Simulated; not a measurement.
# RbH: a single-point run

Aim: a sound single-point run of RbH. The structure is shown as the input types it.

Method: density functional or hybrid calculation with the settings of its input, plane waves (as first typed).

6 further runs of the same task are left out: 4 for a known fault of the program, 2 that didn't finish.

### 1 The system as given

It takes space group Fm-3m (No. 225, cubic). Conventional cell: a = 6.004 Å, b = 6.004 Å, c = 6.004 Å, α = 90.00°, β = 90.00°, γ = 90.00°. Rb (site symmetry m-3m) is surrounded by 6 H at 3.00 Å. H (site symmetry m-3m) is surrounded by 6 Rb at 3.00 Å.

Coordinates:

```cif
data_structure
_symmetry_space_group_name_H-M 'Fm-3m'
_symmetry_Int_Tables_number 225
_cell_length_a 6.0042
_cell_length_b 6.0042
_cell_length_c 6.0042
_cell_angle_alpha 90.000
_cell_angle_beta 90.000
_cell_angle_gamma 90.000
_cell_volume 216.46
loop_
_atom_site_label
_atom_site_type_symbol
_atom_site_symmetry_multiplicity
_atom_site_Wyckoff_symbol
_atom_site_fract_x
_atom_site_fract_y
_atom_site_fract_z
_atom_site_occupancy
Rb1 Rb 4 a 0.00000 0.00000 0.00000 1
H1 H 4 b 0.50000 0.00000 0.00000 1
```

### 2 Running it

input.yaml reads:

```yaml
crystal:
  lattice:
    - [0.0, 3.0021212683, 3.0021212683]
    - [3.0021212683, 0.0, 3.0021212683]
    - [3.0021212683, 3.0021212683, 0.0]
  atoms:
    - { symbol: Rb, position: [0.0, 0.0, 0.0] }
    - { symbol: H, position: [0.5, 0.5, 0.5] }
kpoints:
  mp_grid: { grid: [6, 6, 6] }
hamiltonian:
  xc: r2scan
scf:
  occupations: { method: fixed }
  n_extra_bands: 4
  convergence: { dr2_threshold: 1.0 }
  max_iter: 85
output:
  forces: true
  stress: true
  eigenvalues: true
```

Run with:

```
dft run input.yaml --threads 4 --pin off --max-ram 3686MiB --backend cpu --events-out ev --progress --plain --runs-dir out
```

What happens when this is run?

The program finished normally, with warnings (force scf threshold loose, stress scf threshold loose). Its log warns: «scf.convergence.dr2_threshold = 1e0 eV is looser than this run's default, which is 1e-7 eV or tighter. The error in the forces grows as the threshold's square root ...»

The threshold asked is loose, but the program put off the close and ended at dr2 = 1.4e-9, so little accuracy was lost here.

To check: delete scf.convergence.dr2_threshold (the default then holds).

Cost: two timed runs behind this (inputs of 2 atoms) needed 4 s of wall time each, on 4 threads (processor not recorded). Of these: r2SCAN single point, 4 s. The program was a development build.
